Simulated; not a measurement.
# LuPt: from a guess to a relaxed structure, part 2 of 2

The task: take a trial cell of LuPt to zero force and stress.

DFT PBE, scalar-relativistic, plane waves, PAW. The steps go on from the part before.

**4. Full relaxation**

The end of the coarse run is made exact in the group found at a tolerance of 0.06 Å and reduced to its primitive cell.

File input.yaml:

```yaml
crystal:
  lattice:
    - [0.0, 2.8356869617, 2.8356869617]
    - [2.8356869617, 0.0, 2.8356869617]
    - [2.8356869617, 2.8356869617, 0.0]
  atoms:
    - { symbol: Lu, position: [0.5, 0.5, 0.5] }
    - { symbol: Pt, position: [0.0, 0.0, 0.0] }
basis:
  ecutwfc: 420
kpoints:
  mp_grid: { grid: [16, 16, 16] }
hamiltonian:
  xc: pbe
scf:
  occupations: { method: gaussian, width: 0.1 }
output:
  forces: true
  stress: true
  eigenvalues: true
relax:
  adjacent_minimum: "off"
  f_tol: 0.01
  max_steps: 80
  cell: { stress_tol: 0.05 }
```

Command:

```console
$ dft run input.yaml --threads 1 --pin off --max-ram 2560MiB --backend cpu --events-out ev --progress --plain --runs-dir out
```

Output, cut to the lines that bear on the results:

```text
Warning: RAYON_NUM_THREADS=1 ignored (pool sized by the plan → 1); use --threads N
[...]
Pseudopotentials: kind: paw
Pseudopotential: Lu, paw, valence charge 25, recommended cutoff 420 eV (normal), Lu.paw
Pseudopotential: Pt, paw, valence charge 18, recommended cutoff 420 eV (normal), Pt.paw
Functional definition: PBE
[...]
Crystal: 2 atoms, lattice volume = 45.604 Å³
Basis set: ecut = 420 eV, 893 PW (Γ), exchange–correlation on 54×54×54 points (8 copies of the dense FFT grid, shifted against one another)
Bands: 26, of which v1, the nominal top of the filled ones, is band 22 counted from 1 (21 counted from 0)
Symmetry: 48 space group operations
Space group: Fm-3m (ITA 225), of the structure as read, at distance tolerance 3.6e-5 Å
k-points: 145 of 4096
[...]
SCF iter   1: F=—  HF=-27257.561725 eV  |F-HF|=—  |Δ(HF+E_count)|=         —  Δρ=2.03e-3  dr2=2.95e-3  ethr=1.77e-3  ⟨swp⟩=5.2  Hψ=18980  notcnv=0
[...]
  atom   1  Lu     0.00000000    -0.00000000     0.00000000
  atom   2  Pt     0.00000000    -0.00000000     0.00000000
[...]
--- Stress (GPa, compression-positive) ---
       -0.001260       0.000000      -0.000000
       -0.000000      -0.001260      -0.000000
       -0.000000      -0.000000      -0.001260
  P = ⅓ Tr σ = -0.0013 GPa (-0.013 kbar)
--- Band table (eV; the first three rows and the last of 145) ---
[... band rows left out ...]
[...]
--- Relaxed structure (3 steps of the walk, 2 accepted, 1 SCFs on fresh bases) ---
  F+E_penalty+E_count = -27257.56038779 eV   max|allowed force component| = 2.956e-28 eV/Å   (the final SCF, on the basis selected at the relaxed cell)
  cell:  # Å, volume = 45.5035 Å³
    - [0.0, 2.8335991351869176, 2.8335991351869176]
    - [2.8335991351869176, 1.528611609868677e-34, 2.8335991351869176]
    - [2.8335991351869176, 2.8335991351869176, 3.057223219737354e-34]
  atoms:
    - { symbol: Lu, position: [0.49999999999999994, 0.49999999999999994, 0.49999999999999994] }
    - { symbol: Pt, position: [-4.174045027965009e-46, 3.948839428749227e-46, 4.287251056856513e-46] }
```

It took 44 s on 1 thread of Arm Neoverse V1, shared host; peak memory 0.44 GiB.

Relaxation path:

```csv
step,energy from step 1 (eV/cell),largest force component (eV/Å),pressure (GPa),volume (Å³)
1,0.0000,0.0000,-0.21,45.60
2,0.0000,0.0000,0.33,45.35
3,-0.0001,0.0000,0.00,45.50
4,-0.0001,0.0000,0.00,45.50
```

Step 1 is the start. Step 4 repeats the geometry before it on a plane-wave basis chosen anew for that cell, so its energy need not be comparable with the rows above. Step 2 was tried and not accepted.

Lengths and angles in the start's conventional setting:

|  | before | after | change |
| --- | --- | --- | --- |
| a (Å) | 5.671 | 5.667 | -0.1 % |
| b (Å) | 5.671 | 5.667 | -0.1 % |
| c (Å) | 5.671 | 5.667 | -0.1 % |
| volume (Å³/atom) | 22.80 | 22.75 | -0.2 % |
| shortest distance (Å) | 2.836 | 2.834 | -0.1 % |
| space group (0.01 Å) | Fm-3m | Fm-3m | same |

Forces and stress were held to the start's 48 operations: a distortion of lower symmetry was not tested.

**5. Variant: hubbard.sites [{species: Pt, l: d, u_eff: 3.0}], hubbard.double_counting fll, occupations.method cold, occupations.width 0.05, dr2_threshold 0.0001**

File input.yaml:

```yaml
crystal:
  lattice:
    - [0.0, 2.8335991352, 2.8335991352]
    - [2.8335991352, 0.0, 2.8335991352]
    - [2.8335991352, 2.8335991352, 0.0]
  atoms:
    - { symbol: Lu, position: [0.5, 0.5, 0.5] }
    - { symbol: Pt, position: [0.0, 0.0, 0.0] }
basis:
  ecutwfc: 420
kpoints:
  mp_grid: { grid: [16, 16, 16] }
hamiltonian:
  xc: pbe
  hubbard: { sites: [{ species: Pt, l: d, u_eff: 3.0 }], double_counting: fll }
scf:
  occupations: { method: cold, width: 0.05 }
  convergence: { dr2_threshold: 0.0001 }
output:
  forces: true
  eigenvalues: true
  stress: true
```

Command:

```console
$ dft run input.yaml --threads 1 --pin off --max-ram 2560MiB --backend cpu --events-out ev --progress --plain --runs-dir out
```

Output, cut to the lines that bear on the results:

```text
Warning: scf.convergence.dr2_threshold = 1e-4 eV is looser than this run's default, which is 1e-7 eV or tighter. The error in the forces grows as the threshold's square root, so leave the key out unless less accurate forces are enough
Warning: output.stress: scf.convergence.dr2_threshold = 1e-4 eV is looser than the 2e-10 eV advised for a printed stress (1e-10 eV for each atom of the cell: 2). What an SCF threshold leaves in a stress goes as its square root, and in the free energy as the threshold itself, and one [...]
Warning: RAYON_NUM_THREADS=1 ignored (pool sized by the plan → 1); use --threads N
Lu: projections on atomic orbitals take those of the free atom [Kr 4d10] 4f14 5s2 5p6 5d1 6s2, of charge +0.00 (hamiltonian.pseudopotentials.projection_atoms); the dataset's partial waves leave at most 5.1e-5 of an orbital's norm unspanned inside its sphere
Pt: projections on atomic orbitals take those of the free atom [Kr 4d10 4f14] 5s2 5p6 5d9 6s1, of charge +0.00 (hamiltonian.pseudopotentials.projection_atoms); the dataset's partial waves leave at most 9.1e-5 of an orbital's norm unspanned inside its sphere
[...]
Pseudopotentials: kind: paw
[...]
Space group: Fm-3m (ITA 225), of the structure as read, at distance tolerance 3.6e-5 Å
k-points: 145 of 4096
[...]
SCF iter   1: F=—  HF=-27260.151795 eV  |F-HF|=—  |Δ(HF+E_count)|=         —  Δρ=1.69e-1  dr2=2.13e1  ethr=3.10e-3  ⟨swp⟩=5.0  Hψ=18517  notcnv=0
[...]
SCF iter   8: F=-27256.371930 eV  HF=-27256.371931 eV  |F-HF|=8.06e-7  |Δ(HF+E_count)|=   1.36e-5  S|Δr|=    0.00e0  Δρ=1.16e-4  dr2=7.41e-6  ethr=2.33e-7  ⟨swp⟩=9.6  Hψ=26557  notcnv=0
[...]
SCF converged after 8 iterations
Stability not checked: this state was not tested for a lower state beside it, because cold or Methfessel-Paxton smearing, or corrected tetrahedra, fill the levels in a way that the test cannot read (fill_not_monotonic; see scf.lower_state_search)
Free energy (F): -27256.371930 eV
[...]
E sigma→0 (E₀):  -27256.371859 eV
Entropy (-TS):   -0.000215 eV (-0.107 meV/atom)
Fermi energy:    16.025426 eV
[...]
--- Forces (eV/Å), atoms counted from 1 ---
  atom   1  Lu     0.00000000    -0.00000000    -0.00000000
  atom   2  Pt     0.00000000    -0.00000000     0.00000000
[...]
--- Stress (GPa, compression-positive) ---
        1.912601      -0.000000       0.000000
        0.000000       1.912601      -0.000000
       -0.000000       0.000000       1.912601
  P = ⅓ Tr σ = 1.9126 GPa (19.126 kbar)
--- Band table (eV; the first three rows and the last of 145) ---
[... band rows left out ...]
[...]
Occupation matrices written to <dir>
```

Wall time 16 s (1 thread of Arm Neoverse V1, shared host); peak memory 0.53 GiB.

| run | ending | energy change | pressure (GPa) | gap (eV) | force (eV/Å) | cycles | time |
| --- | --- | --- | --- | --- | --- | --- | --- |
| step 4 | converged | 0 | 0.0 | 0.00 | 0.00 | - | 44 s |
| variant | converged | +592.6 meV/atom (σ→0) (U changed: no physical gain or loss) | 1.9 | 0.00 | 0.00 | 8 | 16 s |

Changing the Hubbard U, smearing and convergence setting moves the energy by +592.6 meV/atom (σ→0 values), and the pressure goes from 0.0 to 1.9 GPa. The U term adds an energy of its own, so the shift says nothing about which run is better.

**6. Results**

This closing draws on all 2 parts. Changes of volume or cell count from the first structure of part 1.

```
                              quantity                                                                      value
symmetry at the end (tolerance 0.05 Å)                                                space group Fm-3m (No. 225)
                     conventional cell  a = 5.667 Å, b = 5.667 Å, c = 5.667 Å, α = 90.00°, β = 90.00°, γ = 90.00°
                                volume                                                              22.75 Å³/atom
              energy over the elements                                                              -1.06 eV/atom
                       gap on the mesh                                                               none (metal)
```

In words: The space group Fm-3m (No. 225) is kept, and the volume per atom grows by 2.7 % from the first guess. A negative formation energy is needed for stability but isn't enough; other structures and compounds were not set against it here. No finished test with a distortion of lower symmetry is shown, so the end may be a saddle point. Spin-orbit coupling is left out for Lu, Pt.
